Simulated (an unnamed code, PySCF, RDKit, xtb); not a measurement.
**Solving C3H2FMg−, step by step**

Task: start from the formula C3H2FMg− (charge -1), draw up candidate structures, narrow them down in stages, and characterise the one that lies lowest at 298.15 K.

The funnel: GFN2-xTB relaxations, single points with a density functional, relaxations at B3LYP-D3(BJ)/def2-SVPD, harmonic vibrations, and a last energy at a higher level. All values are calculated.

4 further runs of the same task are left out: 4 set aside as unsound or not needed.

### Step 1. Drawing up candidates

All bonding patterns within simple valence rules are listed by program: one Lewis structure each, at most two rings and one unusual centre or charged pair. O–O, O–halogen and N–halogen bonds and N–N–N chains are not drawn. That gives 98 candidates, of which 6 could not be built in three dimensions.

c020 FC#C[C][MgH2-]; c031 [C-]#C[CH2][Mg][F]; c048 [CH2-][Mg][C]#CF; c053 FC1=[CH][MgH-][C]1; c063 F/C=[C]1\[C][MgH-]1 (triplet); c068 F/[C-]=[C]1/[CH2][Mg]1; c078 [C]=C=[C](F)[MgH2-] (triplet); c081 FC1=[CH][MgH-][C]1 (triplet); c114 F[C@@H]1[C-]=[CH][Mg]1; c126 [CH]C#[C][MgH-][F] (triplet); c153 FC#C[CH-][MgH]; c169 F[C@@H]1[C@@H]2[C][Mg-]12; c174 [C]=[C]1[CH2][Mg-]1[F] (triplet); c175 [CH][C]1=[C](F)[MgH-]1 (triplet); c180 F[C][Mg-]1[CH]=[CH]1 (triplet); c197 F[C@@H]1[C-]2[Mg][C@@H]21; c200 [F][Mg-]1[C@@H]2[C][C@@H]21 (triplet); c204 [F][Mg][C]1=[C-]C1; c223 [CH-]=[C]1[CH+][Mg-]1[F]; c236 F[C@H]1[C@@H]2[C][Mg-]12; c242 [C]=C=[CH][MgH-][F] (triplet); c254 F[C][C]1=[CH][MgH-]1 (triplet); c272 F/C=[C]1\[CH-][Mg]1; c280 FC1=[C]2[MgH-][C@H]12; c283 [CH-]=C=[CH][Mg][F]; c303 [CH][Mg-]1[CH]=[C]1F; c304 [CH][Mg-]1[CH]=[C]1F (triplet); c305 [CH2+][Mg-]1[C-]=[C]1F; c317 FC#C[C][MgH2-] (triplet); c318 F/C=[C]1\[C][MgH-]1; c319 F[C@@H]1[C-]=[C]1[MgH]; c320 [C]=[C]1[MgH-][C@@H]1F (triplet); c341 [CH-]=[C]1[Mg][C@@H]1F; c346 [C-]#C[C@H](F)[MgH]; c350 F[C][Mg-]1[CH]=[CH]1; c373 FC1=[C]([MgH])[CH-]1; c379 F/[C-]=[C]1\[CH2][Mg]1; c384 F[C@H]1[C@@H]2[C][Mg-]12 (triplet); c386 F[C@@]12[C][C@@H]1[MgH-]2; c388 F[C@@H]1C=[C-][Mg]1; and 52 more.

Candidates are built by distance geometry, with a force field where one applies, in up to four conformers (letters a to d). 6 starts with atoms placed at random are added, to find patterns that the rules miss.

### Step 2. Search with GFN2-xTB

All 100 starts are relaxed the same way. One of them, c038 (atoms placed at random), in full:

Contents of start.xyz:

```xyz
7
c038
C      1.494070    -0.786590     0.017380
C     -0.928450    -0.901890     0.615950
C      0.957910     1.743760    -1.119370
F     -0.591980     1.146130    -0.075450
Mg    -1.010300    -0.527220    -1.282300
H      0.348560    -0.012100    -1.772960
H      0.277180    -1.175600    -0.772970
```

On the command line:

```console
xtb start.xyz --gfn 2 --opt --chrg -1
```

Standard output, cut to the lines that bear on the results:

```text
* xtb version 6.7.1
[...]
          :  # basis functions                  28          :
[...]
          :  # electrons                        24          :
[...]
          :  Hamiltonian                  GFN2-xTB          :
[...]
          :  net charge                         -1          :
          :  unpaired electrons                  0          :
[...]
   *** convergence criteria satisfied after 39 iterations ***
[...]
   *** GEOMETRY OPTIMIZATION CONVERGED AFTER 59 ITERATIONS ***
[...]
   *** convergence criteria satisfied after 3 iterations ***
[...]
         ::                     SUMMARY                     ::
         :::::::::::::::::::::::::::::::::::::::::::::::::::::
         :: total energy             -12.813883755168 Eh    ::
         :: gradient norm              0.000772351542 Eh/a0 ::
         :: HOMO-LUMO gap              2.002483638510 eV    ::
         ::.................................................::
         :: SCC energy               -12.935200850820 Eh    ::
         :: -> isotropic ES            0.183801438201 Eh    ::
         :: -> anisotropic ES          0.005246872921 Eh    ::
         :: -> anisotropic XC          0.004483843840 Eh    ::
         :: -> dispersion             -0.003998528143 Eh    ::
         :: repulsion energy           0.121317095652 Eh    ::
         :: add. restraining           0.000000000000 Eh    ::
         :: total charge              -1.000000000000 e     ::
         :::::::::::::::::::::::::::::::::::::::::::::::::::::
[...]
        12        2.0000           -0.1131335              -3.0785 (HOMO)
        13                         -0.0395436              -1.0760 (LUMO)
[...]
          | TOTAL ENERGY              -12.813883755168 Eh   |
          | GRADIENT NORM               0.000772351542 Eh/α |
          | HOMO-LUMO GAP               2.002483638510 eV   |
           -------------------------------------------------
[...]
```

### Step 3. Distinct minima at GFN2-xTB

98 of the 100 relaxations converged; 29 ended on a minimum already found. 69 distinct structures remain, the lowest 22 here:

| label | start | SMILES after | spin | energy (kcal/mol) | note |
| --- | --- | --- | --- | --- | --- |
| c068a | drawn | [CH2-]C#[C][Mg][F] | singlet | 0.0 | bonds changed |
| c341a | drawn and random | [CH][C][CH][Mg][F] ‡ | singlet | 12.0 | bonds changed |
| c815a | drawn | [F][MgH]1[C]2[CH][C]21 ‡ | singlet | 15.9 | bonds changed |
| c386a | drawn | [F][MgH][C]1[C][CH]1 ‡ | singlet | 17.6 | bonds changed |
| c512a | drawn | [C-]#C[CH2][Mg][F] | singlet | 21.2 | bonds changed |
| c031a | drawn | [C-]#C[CH2][Mg][F] | singlet | 21.9 |  |
| c174a | drawn | [CH2-]C#[C][Mg][F] | triplet | 27.7 | bonds changed |
| c634a | drawn | [CH][C][C][MgH][F] ‡ | singlet | 29.0 | bonds changed |
| c204a | drawn | [F][Mg][C]1=[C-]C1 | singlet | 30.9 |  |
| c646a | drawn | [F][Mg]1[C]2[CH2][C]21 ‡ | singlet | 31.2 | bonds changed |
| c921a | drawn | [C][C]1[CH2][Mg]1[F] ‡ | singlet | 31.8 | bonds changed |
| c539b | drawn | [F][Mg]1[C][CH][CH]1 ‡ | singlet | 31.9 | bonds changed |
| c718a | drawn and random | [F][Mg][C@@H]1[C-]=C1 | singlet | 32.6 | bonds changed |
| c346a | drawn | [C][C][CH][MgH][F] ‡ | singlet | 32.6 | bonds changed |
| c594a | drawn | [F][MgH]12[C][C]1[CH]2 ‡ | singlet | 32.8 | bonds changed |
| c563a | drawn | [F][MgH]12[C][C]1[CH]2 ‡ | singlet | 32.8 | bonds changed |
| c584 | random and drawn | [F][Mg][C@@H]1[C-]=C1 | singlet | 33.4 |  |
| c760a | drawn | [C][C][CH][MgH][F] ‡ | singlet | 34.7 |  |
| c126a | drawn | [CH][C][C][MgH][F] ‡ | triplet | 38.5 |  |
| c197a | drawn | [F][Mg][C]1=C[CH-]1 | singlet | 39.0 | bonds changed |
| c761a | drawn | [F][Mg]1[CH][C][CH]1 ‡ | singlet | 41.9 | bonds changed |
| c242a | drawn | [C][C][CH][MgH][F] ‡ | triplet | 52.8 |  |

‡ marks the bonded skeleton alone, with all bonds drawn single: no Lewis structure was assigned that passes a check against the bond lengths.

GFN2-xTB has no spin polarisation, so it can't rank spin states and is rough for open shells.

### Step 4. Single points on the low minima

A choice of the minima (the low ones first, few conformers of a pattern, up to a cap) and the lowest that fell apart get a single point at r2SCAN-D4/def2-SVPD on the tight-binding geometry, and one at HF/STO-3G for comparison. The lowest singlets are also tried as triplets at the same geometry (label ending in t). Within 40 kcal/mol but not screened, among others: c584, c760a, c126a, c197a. The first, c068a:

Contents of input.yaml:

```yaml
crystal:
  periodic: [false, false, false]
  atoms:
    - symbol: C
      position_ang: [-1.330977, 1.846791, 1.213287]
    - symbol: C
      position_ang: [-0.400756, 1.608484, 0.390225]
    - symbol: C
      position_ang: [0.804071, 1.411154, -0.172758]
    - symbol: F
      position_ang: [-4.445926, 1.561701, -0.936800]
    - symbol: Mg
      position_ang: [-3.093288, 1.726222, 0.217462]
    - symbol: H
      position_ang: [1.376641, 2.223720, -0.612206]
    - symbol: H
      position_ang: [1.272233, 0.431188, -0.208646]
basis:
  gaussian:
    orbitals: def2-SVPD
total_charge: -1
hamiltonian:
  xc: {name: r2SCAN}
  dispersion: d4
scf:
  lower_state_search: "off"
```

On the command line:

```console
dft run input.yaml --threads 2 --pin off --max-ram 4350MiB --events-out events.jsonl --progress --plain --runs-dir runs
```

Standard output, cut to the lines that bear on the results:

```text
Warning: RAYON_NUM_THREADS=2 ignored (pool sized by the plan → 2); use --threads N
Functional definition: r2SCAN
  name "r2SCAN"
[...]
1028 factors; their error is unknown
[...]
mean field -11294.89339832 eV, -415.0796764344 hartree, gradient 7.3e-6 eV, S^2 0.000000; 0 other end points of the search recorded, 0 dependent functions left out
reference -11294.89342270 eV, -415.0796773306 hartree; 21, 21 occupied and 99, 99 virtual orbitals, 1028 factors
Total energy: -11294.92678761 eV, -415.0809034683 hartree
Checks for a lower state left out: stability, starts, cluster_reference, orbital_swaps, neighbouring_geometries, increment
```

Wall time 0.74 s (2 threads of AMD EPYC 9B45 (Zen 5), shared host).

Relative energies in kcal/mol, each column from its lowest structure that stays in one piece:

| label | SMILES | spin | GFN2-xTB | HF/STO-3G | r2SCAN-D4/def2-SVPD |
| --- | --- | --- | --- | --- | --- |
| c921a | [C][C]1[CH2][Mg]1[F] ‡ | singlet | 31.8 | 0.0 | 0.0 |
| c068a | [CH2-]C#[C][Mg][F] | singlet | 0.0 | 25.2 | 3.4 |
| c174a | [CH2-]C#[C][Mg][F] | triplet | 27.7 | 73.2 | 18.0 |
| c341a | [CH][C][CH][Mg][F] ‡ | singlet | 12.0 | 51.6 | 21.9 |
| c031a | [C-]#C[CH2][Mg][F] | singlet | 21.9 | 40.5 | 22.8 |
| c386a | [F][MgH][C]1[C][CH]1 ‡ | singlet | 17.6 | 11.0 | 26.9 |
| c512a | [C-]#C[CH2][Mg][F] | singlet | 21.2 | 54.2 | 29.0 |
| c646a | [F][Mg]1[C]2[CH2][C]21 ‡ | singlet | 31.2 | 42.5 | 32.3 |
| c204a | [F][Mg][C]1=[C-]C1 | singlet | 30.9 | 49.2 | 37.1 |
| c341at | [CH][C][CH][Mg][F] ‡ | triplet | – | – | 37.2 |
| c815a | [F][MgH]1[C]2[CH][C]21 ‡ | singlet | 15.9 | 31.7 | 37.8 |
| c539b | [F][Mg]1[C][CH][CH]1 ‡ | singlet | 31.9 | 55.8 | 38.3 |
| c634a | [CH][C][C][MgH][F] ‡ | singlet | 29.0 | 38.8 | 41.5 |
| c346a | [C][C][CH][MgH][F] ‡ | singlet | 32.6 | 37.2 | 43.1 |
| c563a | [F][MgH]12[C][C]1[CH]2 ‡ | singlet | 32.8 | 49.5 | 50.5 |
| c594a | [F][MgH]12[C][C]1[CH]2 ‡ | singlet | 32.8 | 49.8 | 50.9 |
| c718a | [F][Mg][C@@H]1[C-]=C1 | singlet | 32.6 | 85.6 | 55.4 |
| c921at | [C][C]1[CH2][Mg]1[F] ‡ | triplet | – | – | 68.3 |
| c602b | [CH2][C][C][Mg].[F] ‡ | singlet | 77.7 | 200.1 | 68.3 |

‡ marks the bonded skeleton alone, with all bonds drawn single: no Lewis structure was assigned that passes a check against the bond lengths.

Measured from c921a, GFN2-xTB misplaces c718a by 55 kcal/mol against r2SCAN-D4/def2-SVPD, so minima dropped on its energies alone could hide the lowest isomer.

### Step 5. Third filter: density-functional geometries

3 candidates are relaxed at B3LYP-D3(BJ)/def2-SVPD (chosen among the lowest in one piece, with other spins of them). The first, c921a:

Contents of input.yaml:

```yaml
crystal:
  periodic: [false, false, false]
  atoms:
    - {symbol: C, position_ang: [-2.557917, 2.601791, 0.808435]}
    - {symbol: C, position_ang: [-1.462652, 2.422808, 0.268542]}
    - {symbol: C, position_ang: [-0.130277, 2.022452, -0.381382]}
    - {symbol: F, position_ang: [-1.134344, -1.417482, 0.250691]}
    - {symbol: Mg, position_ang: [-1.184619, 0.335216, 0.209239]}
    - {symbol: H, position_ang: [0.731490, 2.422053, 0.168192]}
    - {symbol: H, position_ang: [-0.065134, 2.358149, -1.423890]}
basis:
  gaussian:
    orbitals: def2-SVPD
total_charge: -1
hamiltonian:
  xc: {name: B3LYP}
  dispersion: d3bj
scf:
  lower_state_search: "off"
relax:
  f_tol: 0.003
```

On the command line:

```console
dft run input.yaml --threads 2 --pin off --max-ram 4350MiB --events-out events.jsonl --progress --plain --runs-dir runs
```

Standard output, cut to the lines that bear on the results:

```text
Warning: RAYON_NUM_THREADS=2 ignored (pool sized by the plan → 2); use --threads N
[...]
Functional definition: B3LYP
  name "B3LYP"
[...]
1028 factors; their error is unknown
[...]
mean field -11299.54753566 eV, -415.2507128273 hartree, gradient 1.3e-6 eV, S^2 0.000000; 0 other end points of the search recorded, 0 dependent functions left out
[...]
reference -11299.54782762 eV, -415.2507235564 hartree; 21, 21 occupied and 99, 99 virtual orbitals, 1028 factors
[...]
Atom 3 at    -1.331000    -1.430527     0.350190 Å, force    -0.000036     0.000158     0.000033 eV/Å
Atom 4 at    -1.281085     0.381691     0.255769 Å, force     0.000117     0.000148    -0.000163 eV/Å
Atom 5 at     0.787367     2.510635     0.146579 Å, force    -0.000553     0.000310     0.000575 eV/Å
Atom 6 at    -0.016044     2.449049    -1.461473 Å, force    -0.000794     0.000174     0.000057 eV/Å
Dipole moment:     0.601730    -0.362620    -0.286713 e Å
Checks for a lower state left out: stability, starts, cluster_reference, orbital_swaps, neighbouring_geometries, increment
```

Run time: 6 s. Hardware: 2 threads of AMD EPYC 9B45 (Zen 5), shared host.

Energy change by step (eV): 0.0000, -0.1990, -0.3002, -0.3653, -0.3976, -0.4006, -0.4047, -0.4048, -0.4048.

After the run. Bond lengths: C1–C2 1.262 Å, C2–C3 1.462 Å, C1–Mg5 2.248 Å, C2–Mg5 2.091 Å, C3–Mg5 2.232 Å, F4–Mg5 1.815 Å, C3–H6 1.101 Å, C3–H7 1.101 Å. Some angles: C1–C2–C3 155.5°, C1–C2–Mg5 80.0°, C3–C2–Mg5 75.5°, C2–C1–Mg5 66.4°, C2–C3–Mg5 65.1°, C1–Mg5–C2 33.6°, C1–Mg5–C3 72.9°, C1–Mg5–F4 141.6°, C2–Mg5–C3 39.4°, C2–Mg5–F4 175.2°.

### Step 6. The relaxed candidates

| label | spin | r2SCAN-D4/def2-SVPD (kcal/mol) | B3LYP-D3(BJ)/def2-SVPD, relaxed (kcal/mol) | time | note |
| --- | --- | --- | --- | --- | --- |
| c921a | singlet | 0.0 | 0.0 | 6 s | rearranged to [F][Mg]12[C][C]1[CH2]2 ‡ |
| c068a | singlet | 3.4 | 4.3 | 12 s |  |
| c174a | triplet | 18.0 | 12.9 | 52 s |  |

‡ marks the bonded skeleton alone, with all bonds drawn single: no Lewis structure was assigned that passes a check against the bond lengths.

c921a: Bond lengths: C1–C2 1.262 Å, C2–C3 1.462 Å, C1–Mg5 2.248 Å, C2–Mg5 2.091 Å, C3–Mg5 2.232 Å, F4–Mg5 1.815 Å, C3–H6 1.101 Å, C3–H7 1.101 Å. Some angles: C1–C2–C3 155.5°, C1–C2–Mg5 80.0°, C3–C2–Mg5 75.5°, C2–C1–Mg5 66.4°, C2–C3–Mg5 65.1°, C1–Mg5–C2 33.6°, C1–Mg5–C3 72.9°, C1–Mg5–F4 141.6°, C2–Mg5–C3 39.4°, C2–Mg5–F4 175.2°.

c068a: Bond lengths: C1–C2 1.275 Å, C2–C3 1.362 Å, C1–Mg5 1.986 Å, F4–Mg5 1.818 Å, C3–H6 1.094 Å, C3–H7 1.094 Å. Angles: C1–C2–C3 176.1°, C2–C1–Mg5 147.2°, C1–Mg5–F4 161.4°, C2–C3–H6 121.5°, C2–C3–H7 121.5°, H6–C3–H7 117.1°.

c174a: Bond lengths: C1–C2 1.259 Å, C2–C3 1.368 Å, C1–Mg5 2.143 Å, F4–Mg5 1.837 Å, C3–H6 1.094 Å, C3–H7 1.095 Å. Angles: C1–C2–C3 179.6°, C2–C1–Mg5 177.1°, C1–Mg5–F4 120.1°, C2–C3–H6 121.6°, C2–C3–H7 121.5°, H6–C3–H7 116.9°.

### Step 7. Vibrations and thermal terms

The lowest few in one piece go on as finalists. Harmonic vibrations at B3LYP-D3(BJ)/def2-SVPD test each finalist and give the zero-point energy and the thermal terms. The first, c921a:

Contents of input.yaml:

```yaml
crystal:
  periodic: [false, false, false]
  atoms:
    - symbol: C
      position_ang: [-2.481483, 2.206849, 0.785525]
    - symbol: C
      position_ang: [-1.381846, 2.470527, 0.225986]
    - symbol: C
      position_ang: [-0.099361, 2.156763, -0.402749]
    - symbol: F
      position_ang: [-1.331000, -1.430527, 0.350190]
    - symbol: Mg
      position_ang: [-1.281085, 0.381691, 0.255769]
    - symbol: H
      position_ang: [0.787367, 2.510635, 0.146579]
    - symbol: H
      position_ang: [-0.016044, 2.449049, -1.461473]
basis:
  gaussian: {orbitals: def2-SVPD}
total_charge: -1
hamiltonian: {xc: {name: B3LYP}, dispersion: d3bj}
scf: {lower_state_search: off}
phonons: {}
```

On the command line:

```console
dft run input.yaml --threads 2 --pin off --max-ram 4350MiB --events-out events.jsonl --progress --plain --runs-dir runs
```

Standard output, cut to the lines that bear on the results:

```text
Warning: RAYON_NUM_THREADS=2 ignored (pool sized by the plan → 2); use --threads N
[... 2 set-up lines as earlier in the session ...]
[...]
1028 factors; their error is unknown
[...]
mean field -11299.96178201 eV, -415.2659360999 hartree, gradient 2.9e-6 eV, S^2 0.000000; 0 other end points of the search recorded, 0 dependent functions left out
[...]
reference -11299.96208078 eV, -415.2659470791 hartree; 21, 21 occupied and 99, 99 virtual orbitals, 1028 factors
[...]
Atom 5 at     0.787367     2.510635     0.146579 Å, force    -0.000545     0.000296     0.000575 eV/Å
Atom 6 at    -0.016044     2.449049    -1.461473 Å, force    -0.000787     0.000169     0.000018 eV/Å
Dipole moment:     0.601727    -0.362622    -0.286712 e Å
Vibrations: 161.97 161.98 280.31 329.88 369.64 534.16 579.57 725.07 844.17 964.86 1069.40 1434.32 1941.56 3014.02 3061.54 cm⁻¹, zero-point energy 0.959170 eV
Checks for a lower state left out: stability, starts, cluster_reference, orbital_swaps, neighbouring_geometries, increment
```

It took 26 s on 2 threads of AMD EPYC 9B45 (Zen 5), shared host.

### Step 8. Zero-point energy and free-energy terms

At 298.15 K and 1 atm, ideal gas, rigid rotor and harmonic oscillator:

| label | SMILES | spin | point group | lowest mode (cm⁻¹) | zero-point (kcal/mol) | G − E (kcal/mol) |
| --- | --- | --- | --- | --- | --- | --- |
| c921a | [F][Mg]12[C][C]1[CH2]2 ‡ | singlet | Cs | 162 | 22.1 | 3.8 |
| c068a | [CH2-]C#[C][Mg][F] | singlet | Cs | 74 | 21.2 | 2.1 |
| c174a | [CH2-]C#[C][Mg][F] | triplet | Cs | 66 | 21.0 | 0.4 |

‡ marks the bonded skeleton alone, with all bonds drawn single: no Lewis structure was assigned that passes a check against the bond lengths.

### Step 9. The final energy

Single points at CCSD(T)/def2-SVPD + MP2/def2-TZVPPD - MP2/def2-SVPD on the refined geometries decide the order.

c921a, CCSD(T)/def2-SVPD:

Contents of input.yaml:

```yaml
crystal:
  periodic: [false, false, false]
  atoms:
    - {symbol: C, position_ang: [-2.481483, 2.206849, 0.785525]}
    - {symbol: C, position_ang: [-1.381846, 2.470527, 0.225986]}
    - {symbol: C, position_ang: [-0.099361, 2.156763, -0.402749]}
    - {symbol: F, position_ang: [-1.331000, -1.430527, 0.350190]}
    - {symbol: Mg, position_ang: [-1.281085, 0.381691, 0.255769]}
    - {symbol: H, position_ang: [0.787367, 2.510635, 0.146579]}
    - {symbol: H, position_ang: [-0.016044, 2.449049, -1.461473]}
basis:
  gaussian: {orbitals: def2-SVPD}
total_charge: -1
magnetization: {spin_polarized: false}
correlation: {method: ccsd_t, frozen_orbitals: {Mg: 1, H: 0, F: 1, C: 1}}
```

On the command line:

```console
dft run input.yaml --threads 2 --pin off --max-ram 4350MiB --events-out events.jsonl --progress --plain --runs-dir runs
```

Standard output, cut to the lines that bear on the results:

```text
Warning: RAYON_NUM_THREADS=2 ignored (pool sized by the plan → 2); use --threads N
Functional definition: HF
  name "HF"
[...]
1146 factors; integrals over basis functions are off by at most 1.1e-3 eV
[...]
mean field -11254.15376511 eV, -413.5825225283 hartree, gradient 1.7e-6 eV, S^2 0.000000; 0 other end points of the search recorded, 0 dependent functions left out
5 core orbitals not correlated: weight in the atoms' cores, before any rotation towards them, 1.000 or more for the frozen orbitals, at most 0.000 for the correlated occupied ones
reference -11254.15376511 eV, -413.5825225283 hartree; 16, 16 occupied and 99, 99 virtual orbitals, 1146 factors
second order -17.98081340 eV of doubles, -0.00000000 eV of singles
cycle   1  -17.81601127 eV  change    1.6e-1 eV  update   1.2e-1
[...]
cycle  11  -18.46031686 eV  change    3.5e-5 eV  update   2.7e-5
perturbative correction -0.76051565 eV, -0.0279484345 hartree
Total energy: -11273.37459762 eV, -414.2888750946 hartree
```

It took 6.6 s on 2 threads of AMD EPYC 9B45 (Zen 5), shared host; peak memory 0.75 GiB.

### Step 10. c921a at MP2/def2-TZVPPD

input.yaml, as its differences from that of step 9:

```diff
@@ -11,5 +11,4 @@
 basis:
-  gaussian: {orbitals: def2-SVPD}
+  gaussian: {orbitals: def2-TZVPPD.json}
 total_charge: -1
-magnetization: {spin_polarized: false}
-correlation: {method: ccsd_t, frozen_orbitals: {Mg: 1, H: 0, F: 1, C: 1}}
+correlation: {method: mp2, frozen_orbitals: {Mg: 1, H: 0, F: 1, C: 1}}
```

The basis set def2-TZVPPD is read from a file made from the Basis Set Exchange's data (not shown).

On the command line:

```console
dft run input.yaml --threads 2 --pin off --max-ram 4350MiB --events-out events.jsonl --progress --plain --runs-dir runs
```

Standard output, cut to the lines that bear on the results:

```text
Warning: RAYON_NUM_THREADS=2 ignored (pool sized by the plan → 2); use --threads N
[... 2 set-up lines as earlier in the session ...]
[...]
1428 factors; integrals over basis functions are off by at most 9.2e-4 eV
[...]
mean field -11262.75273228 eV, -413.8985287431 hartree, gradient 1.3e-6 eV, S^2 0.000000; 0 other end points of the search recorded, 0 dependent functions left out
5 core orbitals not correlated: weight in the atoms' cores, before any rotation towards them, 1.000 or more for the frozen orbitals, at most 0.000 for the correlated occupied ones
reference -11262.75273228 eV, -413.8985287431 hartree; 16, 16 occupied and 199, 199 virtual orbitals, 1428 factors
second order -25.73695205 eV of doubles, -0.00000000 eV of singles
Total energy: -11288.48968433 eV, -414.8443442860 hartree
```

Run time: 2 s. Hardware: 2 threads of AMD EPYC 9B45 (Zen 5), shared host; peak memory 0.52 GiB.

(Part 1 of 2 ends here.)
